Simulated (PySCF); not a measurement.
# Cs: spin, charge, geometry and surroundings

Aim: change spin, charge, geometry, field or solvent of Cs, one at a time, and compare with the base run.

Computed with PySCF 2.14.0. Level: method and basis as typed in the scripts.

6 further runs of the same task are left out: 3 for a known fault of the program, 3 that didn't finish.

## 1. The atom

Cs: 1 atom, charge 0, spin multiplicity 2.

## 2. The run that the others are compared with

The input, input.py:

```python
from pyscf import gto, scf, mcscf

mol = gto.M(
    atom='Cs 0 0 0',
    basis='x2c-tzvpall',
    charge=0,
    spin=1,
    verbose=4,
)
mf = scf.ROHF(mol)
mf = mf.sfx2c1e()
mf.kernel()
mc = mcscf.CASCI(mf, 5, 3)
mc.kernel()
mc.analyze()
mf.dip_moment()
print('orbital energies (hartree):', mf.mo_energy[..., max(0, mol.nelec[1]-3):mol.nelec[0]+3].round(4))
```

Command:

```bash
$ OMP_NUM_THREADS=1 python input.py
```

Its log is not repeated here.

Base result: E(SCF) = -7783.327273 Eh, 7 cycles, E(CAS) − E(SCF) = -0.00005 Eh.

## 3. Charge +1 (singlet)

Run 1 changes charge: 0 → 1; spin (2S): 1 → 0; active space: 3 electrons in 5 orbitals → 2 electrons in 4 orbitals.

Edit input.py of step 2 so:

```diff
@@ -5,4 +5,4 @@
     basis='x2c-tzvpall',
-    charge=0,
-    spin=1,
+    charge=1,
+    spin=0,
     verbose=4,
@@ -12,3 +12,3 @@
 mf.kernel()
-mc = mcscf.CASCI(mf, 5, 3)
+mc = mcscf.CASCI(mf, 4, 2)
 mc.kernel()
```

Command:

```bash
$ OMP_NUM_THREADS=1 python input.py
```

Log:

```text
PySCF version 2.14.0

[INPUT] verbose = 4
[INPUT] num. atoms = 1
[INPUT] num. electrons = 54
[INPUT] charge = 1
[INPUT] spin (= nelec alpha-beta = 2S) = 0
[INPUT] symmetry False subgroup None
[INPUT] Mole.unit = angstrom
[INPUT] Symbol           X                Y                Z      unit          X                Y                Z       unit  Magmom
[INPUT]  1 Cs     0.000000000000   0.000000000000   0.000000000000 AA    0.000000000000   0.000000000000   0.000000000000 Bohr   0.0

nuclear repulsion = 0
number of shells = 4
number of NR pGTOs = 186
number of NR cGTOs = 69
basis = x2c-tzvpall
ecp = {}

******** <class 'pyscf.x2c.sfx2c1e.sfX2C1eROHF'> ********
method = sfX2C1eROHF
initial guess = minao
damping factor = 0
level_shift factor = 0
DIIS = <class 'pyscf.scf.diis.CDIIS'>
diis_start_cycle = 1
diis_space = 8
diis_damp = 0
SCF conv_tol = 1e-09
SCF conv_tol_grad = None
SCF max_cycles = 50
direct_scf = True
direct_scf_tol = 1e-13
num. doubly occ = 27  num. singly occ = 0

******** <class 'pyscf.x2c.sfx2c1e.SpinFreeX2CHelper'> ********
approx = 1e
xuncontract = 1
Set gradient conv threshold to 3.16228e-05
init E= -7783.2527080722
  HOMO = -0.679835885553486  LUMO = -0.0546421945290834  gap/eV = 17.01239
cycle= 1 E= -7783.1992755049  delta_E= 0.0534  |g|= 0.0431  |ddm|= 0.953
  HOMO = -0.867263075734885  LUMO = -0.127984776792799  gap/eV = 20.11679
cycle= 2 E= -7783.19968059411  delta_E= -0.000405  |g|= 0.0152  |ddm|= 0.0518
  HOMO = -0.862747498491316  LUMO = -0.127350706806765  gap/eV = 20.01117
cycle= 3 E= -7783.1997040797  delta_E= -2.35e-05  |g|= 0.00219  |ddm|= 0.0168
  HOMO = -0.862127332263304  LUMO = -0.127179730044528  gap/eV = 19.99894
cycle= 4 E= -7783.1997054971  delta_E= -1.42e-06  |g|= 0.000278  |ddm|= 0.00389
  HOMO = -0.862094373239928  LUMO = -0.127155089990145  gap/eV = 19.99872
cycle= 5 E= -7783.19970553862  delta_E= -4.15e-08  |g|= 2.08e-05  |ddm|= 0.000906
  HOMO = -0.862093337106496  LUMO = -0.127154232421807  gap/eV = 19.99871
cycle= 6 E= -7783.1997055387  delta_E= -7.64e-11  |g|= 1.19e-06  |ddm|= 5.35e-05
  HOMO = -0.862093626744597  LUMO = -0.127154255429781  gap/eV = 19.99872
Extra cycle  E= -7783.19970553871  delta_E= -9.09e-12  |g|= 2.46e-07  |ddm|= 1.43e-06
converged SCF energy = -7783.19970553871

******** <class 'pyscf.mcscf.casci.CASCI'> ********
CAS (1e+1e, 4o), ncore = 26, nvir = 39
natorb = False
canonicalization = True
sorting_mo_energy = False
******** <class 'pyscf.fci.direct_spin1.FCISolver'> ********
max. cycles = 200
conv_tol = 1e-08
davidson only = False
linear dependence = 1e-12
level shift = 0.001
max iter space = 12
nroots = 1
pspace_size = 400
spin = None
Density matrix diagonal elements [1.99998193e+00 1.02363609e-05 9.46864793e-08 7.73992981e-06]
CASCI converged
CASCI E = -7783.19971884547  E(CI) = -2.19552650006426  S^2 = 0.0000000
Natural occ [1.99998195e+00 1.02363609e-05 7.72057683e-06 9.46820735e-08]
Natural orbital (expansion on meta-Lowdin AOs) in CAS space
               #1        #2        #3        #4
0 Cs 1s          0.00000  -0.00001  -0.00000   0.00000
0 Cs 2s          0.00000  -0.00012  -0.00000   0.00000
0 Cs 3s         -0.00000   0.00040   0.00000  -0.00000
0 Cs 4s         -0.00000   0.00155   0.00000  -0.00000
0 Cs 5s          0.00000  -0.00361  -0.00000   0.00000
0 Cs 6s         -0.00000   0.99998   0.00000  -0.00000
0 Cs 7s         -0.00000  -0.00077  -0.00000   0.00000
0 Cs 8s         -0.00000  -0.00459  -0.00000   0.00000
0 Cs 9s         -0.00000   0.00162   0.00000  -0.00000
0 Cs 10s        -0.00000  -0.00303  -0.00000   0.00000
0 Cs 11s        -0.00000   0.00080   0.00000  -0.00000
0 Cs 2px         0.00000   0.00000   0.00000   0.00000
0 Cs 2py         0.00000  -0.00000   0.00000   0.00000
0 Cs 2pz        -0.00000   0.00000  -0.00000   0.00000
0 Cs 3px         0.00001  -0.00000  -0.00000  -0.00000
0 Cs 3py         0.00000  -0.00000  -0.00000  -0.00000
0 Cs 3pz        -0.00000  -0.00000   0.00000  -0.00000
0 Cs 4px         0.00010  -0.00000  -0.00005  -0.00001
0 Cs 4py         0.00000  -0.00000  -0.00001  -0.00004
0 Cs 4pz        -0.00003  -0.00000   0.00002  -0.00004
0 Cs 5px         0.96170  -0.00000   0.00438   0.00084
0 Cs 5py         0.02681  -0.00000   0.00067   0.00349
0 Cs 5pz        -0.27273   0.00000  -0.00182   0.00331
0 Cs 6px         0.00455   0.00000  -0.91519  -0.17227
0 Cs 6py         0.00012   0.00000  -0.13732  -0.71409
0 Cs 6pz        -0.00128  -0.00000   0.37735  -0.67765
0 Cs 7px         0.00313  -0.00000   0.01019   0.00192
0 Cs 7py         0.00009  -0.00000   0.00153   0.00795
0 Cs 7pz        -0.00089   0.00000  -0.00420   0.00755
0 Cs 8px         0.00292   0.00000  -0.02946  -0.00555
0 Cs 8py         0.00008   0.00000  -0.00442  -0.02299
0 Cs 8pz        -0.00083  -0.00000   0.01215  -0.02181
0 Cs 3dxy       -0.00000   0.00000  -0.00000   0.00000
0 Cs 3dyz       -0.00000  -0.00000   0.00000  -0.00000
0 Cs 3dz^2      -0.00000   0.00000   0.00000  -0.00000
0 Cs 3dxz        0.00000   0.00000   0.00000  -0.00000
0 Cs 3dx2-y2    -0.00000   0.00000  -0.00000   0.00000
0 Cs 4dxy        0.00000  -0.00000  -0.00000  -0.00000
0 Cs 4dyz       -0.00000   0.00000   0.00000  -0.00000
0 Cs 4dz^2       0.00000  -0.00000   0.00000  -0.00000
0 Cs 4dxz       -0.00000  -0.00000   0.00000   0.00000
0 Cs 4dx2-y2     0.00000   0.00000   0.00000   0.00000
0 Cs 5dxy        0.00000   0.00000  -0.00000   0.00000
0 Cs 5dyz        0.00000  -0.00000  -0.00000   0.00000
0 Cs 5dz^2      -0.00000   0.00000  -0.00000   0.00000
0 Cs 5dxz       -0.00000   0.00000   0.00000  -0.00000
0 Cs 5dx2-y2    -0.00000   0.00000  -0.00000   0.00000
0 Cs 6dxy       -0.00000   0.00000   0.00000   0.00000
0 Cs 6dyz        0.00000   0.00000   0.00000  -0.00000
0 Cs 6dz^2       0.00000   0.00000   0.00000   0.00000
0 Cs 6dxz        0.00000   0.00000   0.00000   0.00000
0 Cs 6dx2-y2     0.00000  -0.00000   0.00000  -0.00000
0 Cs 7dxy       -0.00000   0.00000  -0.00000   0.00000
0 Cs 7dyz        0.00000  -0.00000   0.00000  -0.00000
0 Cs 7dz^2       0.00000   0.00000   0.00000   0.00000
0 Cs 7dxz        0.00000   0.00000   0.00000   0.00000
0 Cs 7dx2-y2     0.00000  -0.00000   0.00000   0.00000
0 Cs 8dxy       -0.00000  -0.00000   0.00000  -0.00000
0 Cs 8dyz        0.00000   0.00000  -0.00000   0.00000
0 Cs 8dz^2       0.00000  -0.00000  -0.00000  -0.00000
0 Cs 8dxz       -0.00000  -0.00000  -0.00000  -0.00000
0 Cs 8dx2-y2     0.00000   0.00000  -0.00000  -0.00000
0 Cs 4f-3        0.00000  -0.00000   0.00000   0.00000
0 Cs 4f-2        0.00000  -0.00000   0.00000   0.00000
0 Cs 4f-1        0.00000   0.00000   0.00000   0.00000
0 Cs 4f+0       -0.00000   0.00000  -0.00000   0.00000
0 Cs 4f+1        0.00000   0.00000  -0.00000  -0.00000
0 Cs 4f+2       -0.00000  -0.00000  -0.00000   0.00000
0 Cs 4f+3        0.00000  -0.00000   0.00000  -0.00000
<mo_coeff-mcscf|mo_coeff-hf>  1      1        1.00000000
<mo_coeff-mcscf|mo_coeff-hf>  2      2        1.00000000
<mo_coeff-mcscf|mo_coeff-hf>  3      5        0.99618363
<mo_coeff-mcscf|mo_coeff-hf>  4      3        0.59489321
<mo_coeff-mcscf|mo_coeff-hf>  4      4        0.80363418
<mo_coeff-mcscf|mo_coeff-hf>  5      3        0.80163113
<mo_coeff-mcscf|mo_coeff-hf>  5      4       -0.59164475
<mo_coeff-mcscf|mo_coeff-hf>  6      6        1.00000000
<mo_coeff-mcscf|mo_coeff-hf>  7      9        0.96393962
<mo_coeff-mcscf|mo_coeff-hf>  8      8        0.99651446
<mo_coeff-mcscf|mo_coeff-hf>  9      7        0.96737391
<mo_coeff-mcscf|mo_coeff-hf>  10     12      -0.48793160
<mo_coeff-mcscf|mo_coeff-hf>  10     13       0.65056363
<mo_coeff-mcscf|mo_coeff-hf>  10     14      -0.45943755
<mo_coeff-mcscf|mo_coeff-hf>  11     12      -0.48637894
<mo_coeff-mcscf|mo_coeff-hf>  11     14       0.78437634
<mo_coeff-mcscf|mo_coeff-hf>  12     11       0.82023950
<mo_coeff-mcscf|mo_coeff-hf>  12     12       0.44822058
<mo_coeff-mcscf|mo_coeff-hf>  13     10       0.83148110
<mo_coeff-mcscf|mo_coeff-hf>  13     11       0.47878601
<mo_coeff-mcscf|mo_coeff-hf>  14     12       0.52602304
<mo_coeff-mcscf|mo_coeff-hf>  14     13       0.74090676
<mo_coeff-mcscf|mo_coeff-hf>  15     15       1.00000000
<mo_coeff-mcscf|mo_coeff-hf>  16     17       0.94579244
<mo_coeff-mcscf|mo_coeff-hf>  17     16       0.80116722
<mo_coeff-mcscf|mo_coeff-hf>  17     18       0.52482615
<mo_coeff-mcscf|mo_coeff-hf>  18     16      -0.50320863
<mo_coeff-mcscf|mo_coeff-hf>  18     18       0.85087780
<mo_coeff-mcscf|mo_coeff-hf>  19     19       0.52240759
<mo_coeff-mcscf|mo_coeff-hf>  19     20       0.43646209
<mo_coeff-mcscf|mo_coeff-hf>  19     21       0.53489400
<mo_coeff-mcscf|mo_coeff-hf>  19     22      -0.41509533
<mo_coeff-mcscf|mo_coeff-hf>  20     20       0.79185278
<mo_coeff-mcscf|mo_coeff-hf>  20     23       0.42041209
<mo_coeff-mcscf|mo_coeff-hf>  21     19      -0.68887263
<mo_coeff-mcscf|mo_coeff-hf>  21     21       0.70309015
<mo_coeff-mcscf|mo_coeff-hf>  22     22       0.88364012
<mo_coeff-mcscf|mo_coeff-hf>  23     23       0.84814206
<mo_coeff-mcscf|mo_coeff-hf>  24     24       1.00000000
<mo_coeff-mcscf|mo_coeff-hf>  25     25       0.83046018
<mo_coeff-mcscf|mo_coeff-hf>  25     26       0.55707799
<mo_coeff-mcscf|mo_coeff-hf>  26     25      -0.55707799
<mo_coeff-mcscf|mo_coeff-hf>  26     26       0.83046018
<mo_coeff-mcscf|mo_coeff-hf>  27     27       1.00000000
<mo_coeff-mcscf|mo_coeff-hf>  28     28       1.00000000
<mo_coeff-mcscf|mo_coeff-hf>  29     29       1.00000000
<mo_coeff-mcscf|mo_coeff-hf>  30     30       1.00000000
<mo_coeff-mcscf|mo_coeff-hf>  31     31       1.00000000
<mo_coeff-mcscf|mo_coeff-hf>  32     34      -0.53151260
<mo_coeff-mcscf|mo_coeff-hf>  32     36       0.77485604
<mo_coeff-mcscf|mo_coeff-hf>  33     32       0.41335799
<mo_coeff-mcscf|mo_coeff-hf>  33     33       0.56838447
<mo_coeff-mcscf|mo_coeff-hf>  33     34      -0.46118297
<mo_coeff-mcscf|mo_coeff-hf>  33     35      -0.54163353
<mo_coeff-mcscf|mo_coeff-hf>  34     32       0.61935736
<mo_coeff-mcscf|mo_coeff-hf>  34     33      -0.51482625
<mo_coeff-mcscf|mo_coeff-hf>  34     34       0.40101517
<mo_coeff-mcscf|mo_coeff-hf>  34     35      -0.40782246
<mo_coeff-mcscf|mo_coeff-hf>  35     32       0.64039400
<mo_coeff-mcscf|mo_coeff-hf>  35     35       0.70311782
<mo_coeff-mcscf|mo_coeff-hf>  36     33       0.49649193
<mo_coeff-mcscf|mo_coeff-hf>  36     34       0.57696068
<mo_coeff-mcscf|mo_coeff-hf>  36     36       0.61238955
<mo_coeff-mcscf|mo_coeff-hf>  37     39      -0.60134310
<mo_coeff-mcscf|mo_coeff-hf>  37     41       0.62685390
<mo_coeff-mcscf|mo_coeff-hf>  38     37      -0.59480740
<mo_coeff-mcscf|mo_coeff-hf>  38     38       0.76019341
<mo_coeff-mcscf|mo_coeff-hf>  39     37      -0.46710148
<mo_coeff-mcscf|mo_coeff-hf>  39     38      -0.44341716
<mo_coeff-mcscf|mo_coeff-hf>  39     39       0.62748741
<mo_coeff-mcscf|mo_coeff-hf>  40     40       0.86918144
<mo_coeff-mcscf|mo_coeff-hf>  41     37       0.48079087
<mo_coeff-mcscf|mo_coeff-hf>  41     41       0.68313621
<mo_coeff-mcscf|mo_coeff-hf>  42     42       1.00000000
<mo_coeff-mcscf|mo_coeff-hf>  43     43      -0.62813411
<mo_coeff-mcscf|mo_coeff-hf>  43     44       0.77679349
<mo_coeff-mcscf|mo_coeff-hf>  44     43       0.75338792
<mo_coeff-mcscf|mo_coeff-hf>  44     44       0.62166788
<mo_coeff-mcscf|mo_coeff-hf>  45     45       0.97571763
<mo_coeff-mcscf|mo_coeff-hf>  46     47      -0.55999490
<mo_coeff-mcscf|mo_coeff-hf>  46     48       0.80800187
<mo_coeff-mcscf|mo_coeff-hf>  47     49       0.87233348
<mo_coeff-mcscf|mo_coeff-hf>  48     46       0.84382903
<mo_coeff-mcscf|mo_coeff-hf>  49     46      -0.42878803
<mo_coeff-mcscf|mo_coeff-hf>  49     50       0.88506099
<mo_coeff-mcscf|mo_coeff-hf>  50     47       0.74807359
<mo_coeff-mcscf|mo_coeff-hf>  50     48       0.54048595
<mo_coeff-mcscf|mo_coeff-hf>  51     54       0.52518530
<mo_coeff-mcscf|mo_coeff-hf>  51     56       0.49631623
<mo_coeff-mcscf|mo_coeff-hf>  51     57      -0.43086528
<mo_coeff-mcscf|mo_coeff-hf>  52     52       0.53407878
<mo_coeff-mcscf|mo_coeff-hf>  52     53       0.47194676
<mo_coeff-mcscf|mo_coeff-hf>  52     55      -0.40165413
<mo_coeff-mcscf|mo_coeff-hf>  53     53       0.64596192
<mo_coeff-mcscf|mo_coeff-hf>  53     56       0.66180378
<mo_coeff-mcscf|mo_coeff-hf>  54     52       0.63799851
<mo_coeff-mcscf|mo_coeff-hf>  54     55       0.66781743
<mo_coeff-mcscf|mo_coeff-hf>  55     53       0.48564147
<mo_coeff-mcscf|mo_coeff-hf>  55     55       0.59929168
<mo_coeff-mcscf|mo_coeff-hf>  55     56      -0.42384683
<mo_coeff-mcscf|mo_coeff-hf>  56     51       0.86172162
<mo_coeff-mcscf|mo_coeff-hf>  57     54       0.64437593
<mo_coeff-mcscf|mo_coeff-hf>  57     57       0.72695320
<mo_coeff-mcscf|mo_coeff-hf>  58     58      -0.64704899
<mo_coeff-mcscf|mo_coeff-hf>  58     59       0.74238292
<mo_coeff-mcscf|mo_coeff-hf>  59     58       0.75228599
<mo_coeff-mcscf|mo_coeff-hf>  59     59       0.65870957
<mo_coeff-mcscf|mo_coeff-hf>  60     60       0.98470164
<mo_coeff-mcscf|mo_coeff-hf>  61     61       1.00000000
<mo_coeff-mcscf|mo_coeff-hf>  62     65       0.67357017
<mo_coeff-mcscf|mo_coeff-hf>  62     66       0.61626885
<mo_coeff-mcscf|mo_coeff-hf>  63     62       0.71681971
<mo_coeff-mcscf|mo_coeff-hf>  63     64       0.66015414
<mo_coeff-mcscf|mo_coeff-hf>  64     65      -0.65562854
<mo_coeff-mcscf|mo_coeff-hf>  64     66       0.72107238
<mo_coeff-mcscf|mo_coeff-hf>  65     63       0.70665263
<mo_coeff-mcscf|mo_coeff-hf>  65     64       0.56444370
<mo_coeff-mcscf|mo_coeff-hf>  66     62       0.54514038
<mo_coeff-mcscf|mo_coeff-hf>  66     63       0.59680766
<mo_coeff-mcscf|mo_coeff-hf>  66     64      -0.43230985
<mo_coeff-mcscf|mo_coeff-hf>  67     67       1.00000000
<mo_coeff-mcscf|mo_coeff-hf>  68     68       1.00000000
<mo_coeff-mcscf|mo_coeff-hf>  69     69       1.00000000
** Largest CI components **
  [alpha occ-orbitals] [beta occ-orbitals]            CI coefficient
  [0]                  [0]                             0.999995477387
 ** Mulliken pop on meta-lowdin orthogonal AOs  **
 ** Mulliken pop  **
pop of  0 Cs 1s           2.00000
pop of  0 Cs 2s           2.00000
pop of  0 Cs 3s           2.00000
pop of  0 Cs 4s           2.00000
pop of  0 Cs 5s           1.99997
pop of  0 Cs 6s           0.00004
pop of  0 Cs 7s           0.00000
pop of  0 Cs 8s           0.00000
pop of  0 Cs 9s           0.00000
pop of  0 Cs 10s          0.00000
pop of  0 Cs 11s          0.00000
pop of  0 Cs 2px          2.00000
pop of  0 Cs 2py          2.00000
pop of  0 Cs 2pz          2.00000
pop of  0 Cs 3px          2.00000
pop of  0 Cs 3py          2.00000
pop of  0 Cs 3pz          2.00000
pop of  0 Cs 4px          2.00000
pop of  0 Cs 4py          2.00000
pop of  0 Cs 4pz          2.00000
pop of  0 Cs 5px          1.99990
pop of  0 Cs 5py          1.99991
pop of  0 Cs 5pz          1.99991
pop of  0 Cs 6px          0.00005
pop of  0 Cs 6py          0.00005
pop of  0 Cs 6pz          0.00005
pop of  0 Cs 7px          0.00002
pop of  0 Cs 7py          0.00002
pop of  0 Cs 7pz          0.00002
pop of  0 Cs 8px          0.00002
pop of  0 Cs 8py          0.00002
pop of  0 Cs 8pz          0.00002
pop of  0 Cs 3dxy         2.00000
pop of  0 Cs 3dyz         2.00000
pop of  0 Cs 3dz^2        2.00000
pop of  0 Cs 3dxz         2.00000
pop of  0 Cs 3dx2-y2      2.00000
pop of  0 Cs 4dxy         2.00000
pop of  0 Cs 4dyz         2.00000
pop of  0 Cs 4dz^2        2.00000
pop of  0 Cs 4dxz         2.00000
pop of  0 Cs 4dx2-y2      2.00000
pop of  0 Cs 5dxy         0.00000
pop of  0 Cs 5dyz         0.00000
pop of  0 Cs 5dz^2        0.00000
pop of  0 Cs 5dxz         0.00000
pop of  0 Cs 5dx2-y2      0.00000
pop of  0 Cs 6dxy         0.00000
pop of  0 Cs 6dyz         0.00000
pop of  0 Cs 6dz^2        0.00000
pop of  0 Cs 6dxz         0.00000
pop of  0 Cs 6dx2-y2      0.00000
pop of  0 Cs 7dxy         0.00000
pop of  0 Cs 7dyz         0.00000
pop of  0 Cs 7dz^2        0.00000
pop of  0 Cs 7dxz         0.00000
pop of  0 Cs 7dx2-y2      0.00000
pop of  0 Cs 8dxy         0.00000
pop of  0 Cs 8dyz         0.00000
pop of  0 Cs 8dz^2        0.00000
pop of  0 Cs 8dxz         0.00000
pop of  0 Cs 8dx2-y2      0.00000
pop of  0 Cs 4f-3         0.00000
pop of  0 Cs 4f-2         0.00000
pop of  0 Cs 4f-1         0.00000
pop of  0 Cs 4f+0         0.00000
pop of  0 Cs 4f+1         0.00000
pop of  0 Cs 4f+2         0.00000
pop of  0 Cs 4f+3         0.00000
 ** Mulliken atomic charges  **
charge of    0Cs =      1.00000
Mulliken spin population analysis on meta-Lowdin AOs:
 ** Mulliken pop on meta-lowdin orthogonal AOs  **
 ** Mulliken pop  **
pop of  0 Cs 1s           0.00000
pop of  0 Cs 2s          -0.00000
pop of  0 Cs 3s           0.00000
pop of  0 Cs 4s           0.00000
pop of  0 Cs 5s           0.00000
pop of  0 Cs 6s           0.00000
pop of  0 Cs 7s          -0.00000
pop of  0 Cs 8s          -0.00000
pop of  0 Cs 9s          -0.00000
pop of  0 Cs 10s          0.00000
pop of  0 Cs 11s         -0.00000
pop of  0 Cs 2px          0.00000
pop of  0 Cs 2py         -0.00000
pop of  0 Cs 2pz         -0.00000
pop of  0 Cs 3px         -0.00000
pop of  0 Cs 3py         -0.00000
pop of  0 Cs 3pz         -0.00000
pop of  0 Cs 4px         -0.00000
pop of  0 Cs 4py          0.00000
pop of  0 Cs 4pz         -0.00000
pop of  0 Cs 5px          0.00000
pop of  0 Cs 5py          0.00000
pop of  0 Cs 5pz          0.00000
pop of  0 Cs 6px         -0.00000
pop of  0 Cs 6py         -0.00000
pop of  0 Cs 6pz          0.00000
pop of  0 Cs 7px          0.00000
pop of  0 Cs 7py          0.00000
pop of  0 Cs 7pz         -0.00000
pop of  0 Cs 8px         -0.00000
pop of  0 Cs 8py          0.00000
pop of  0 Cs 8pz         -0.00000
pop of  0 Cs 3dxy         0.00000
pop of  0 Cs 3dyz         0.00000
pop of  0 Cs 3dz^2       -0.00000
pop of  0 Cs 3dxz        -0.00000
pop of  0 Cs 3dx2-y2     -0.00000
pop of  0 Cs 4dxy         0.00000
pop of  0 Cs 4dyz         0.00000
pop of  0 Cs 4dz^2        0.00000
pop of  0 Cs 4dxz         0.00000
pop of  0 Cs 4dx2-y2      0.00000
pop of  0 Cs 5dxy         0.00000
pop of  0 Cs 5dyz        -0.00000
pop of  0 Cs 5dz^2       -0.00000
pop of  0 Cs 5dxz         0.00000
pop of  0 Cs 5dx2-y2      0.00000
pop of  0 Cs 6dxy         0.00000
pop of  0 Cs 6dyz         0.00000
pop of  0 Cs 6dz^2       -0.00000
pop of  0 Cs 6dxz         0.00000
pop of  0 Cs 6dx2-y2      0.00000
pop of  0 Cs 7dxy         0.00000
pop of  0 Cs 7dyz        -0.00000
pop of  0 Cs 7dz^2        0.00000
pop of  0 Cs 7dxz        -0.00000
pop of  0 Cs 7dx2-y2      0.00000
pop of  0 Cs 8dxy         0.00000
pop of  0 Cs 8dyz         0.00000
pop of  0 Cs 8dz^2        0.00000
pop of  0 Cs 8dxz        -0.00000
pop of  0 Cs 8dx2-y2     -0.00000
pop of  0 Cs 4f-3        -0.00000
pop of  0 Cs 4f-2        -0.00000
pop of  0 Cs 4f-1         0.00000
pop of  0 Cs 4f+0        -0.00000
pop of  0 Cs 4f+1         0.00000
pop of  0 Cs 4f+2        -0.00000
pop of  0 Cs 4f+3         0.00000
 ** Mulliken atomic charges  **
charge of    0Cs =     55.00000
spop of 0 Cs 1s         0.00000
spop of 0 Cs 2s        -0.00000
spop of 0 Cs 3s         0.00000
spop of 0 Cs 4s         0.00000
spop of 0 Cs 5s         0.00000
spop of 0 Cs 6s         0.00000
spop of 0 Cs 7s        -0.00000
spop of 0 Cs 8s        -0.00000
spop of 0 Cs 9s        -0.00000
spop of 0 Cs 10s        0.00000
spop of 0 Cs 11s       -0.00000
spop of 0 Cs 2px        0.00000
spop of 0 Cs 2py       -0.00000
spop of 0 Cs 2pz       -0.00000
spop of 0 Cs 3px       -0.00000
spop of 0 Cs 3py       -0.00000
spop of 0 Cs 3pz       -0.00000
spop of 0 Cs 4px       -0.00000
spop of 0 Cs 4py        0.00000
spop of 0 Cs 4pz       -0.00000
spop of 0 Cs 5px        0.00000
spop of 0 Cs 5py        0.00000
spop of 0 Cs 5pz        0.00000
spop of 0 Cs 6px       -0.00000
spop of 0 Cs 6py       -0.00000
spop of 0 Cs 6pz        0.00000
spop of 0 Cs 7px        0.00000
spop of 0 Cs 7py        0.00000
spop of 0 Cs 7pz       -0.00000
spop of 0 Cs 8px       -0.00000
spop of 0 Cs 8py        0.00000
spop of 0 Cs 8pz       -0.00000
spop of 0 Cs 3dxy       0.00000
spop of 0 Cs 3dyz       0.00000
spop of 0 Cs 3dz^2     -0.00000
spop of 0 Cs 3dxz      -0.00000
spop of 0 Cs 3dx2-y2   -0.00000
spop of 0 Cs 4dxy       0.00000
spop of 0 Cs 4dyz       0.00000
spop of 0 Cs 4dz^2      0.00000
spop of 0 Cs 4dxz       0.00000
spop of 0 Cs 4dx2-y2    0.00000
spop of 0 Cs 5dxy       0.00000
spop of 0 Cs 5dyz      -0.00000
spop of 0 Cs 5dz^2     -0.00000
spop of 0 Cs 5dxz       0.00000
spop of 0 Cs 5dx2-y2    0.00000
spop of 0 Cs 6dxy       0.00000
spop of 0 Cs 6dyz       0.00000
spop of 0 Cs 6dz^2     -0.00000
spop of 0 Cs 6dxz       0.00000
spop of 0 Cs 6dx2-y2    0.00000
spop of 0 Cs 7dxy       0.00000
spop of 0 Cs 7dyz      -0.00000
spop of 0 Cs 7dz^2      0.00000
spop of 0 Cs 7dxz      -0.00000
spop of 0 Cs 7dx2-y2    0.00000
spop of 0 Cs 8dxy       0.00000
spop of 0 Cs 8dyz       0.00000
spop of 0 Cs 8dz^2      0.00000
spop of 0 Cs 8dxz      -0.00000
spop of 0 Cs 8dx2-y2   -0.00000
spop of 0 Cs 4f-3      -0.00000
spop of 0 Cs 4f-2      -0.00000
spop of 0 Cs 4f-1       0.00000
spop of 0 Cs 4f+0      -0.00000
spop of 0 Cs 4f+1       0.00000
spop of 0 Cs 4f+2      -0.00000
spop of 0 Cs 4f+3       0.00000
Mulliken atomic spins:
spin of  0Cs =      0.00000
Dipole moment(X, Y, Z, Debye): -0.00000, -0.00000, -0.00000
orbital energies (hartree): [-0.8621 -0.8621 -0.8621 -0.1272 -0.0838 -0.0838]
```

Run time: 4.2 s. Hardware: 1 thread of Arm Neoverse V1, shared host; peak memory 0.18 GiB.

Result: E(SCF) = -7783.199706 Eh (+3.4713 eV from the base), 6 cycles, E(CAS) − E(SCF) = -0.00001 Eh.

Natural occupations of the active orbitals: 2.00, 0.00, 0.00, 0.00. All lie within 0.1 of a whole number.

(Part 1 of 3 ends here.)
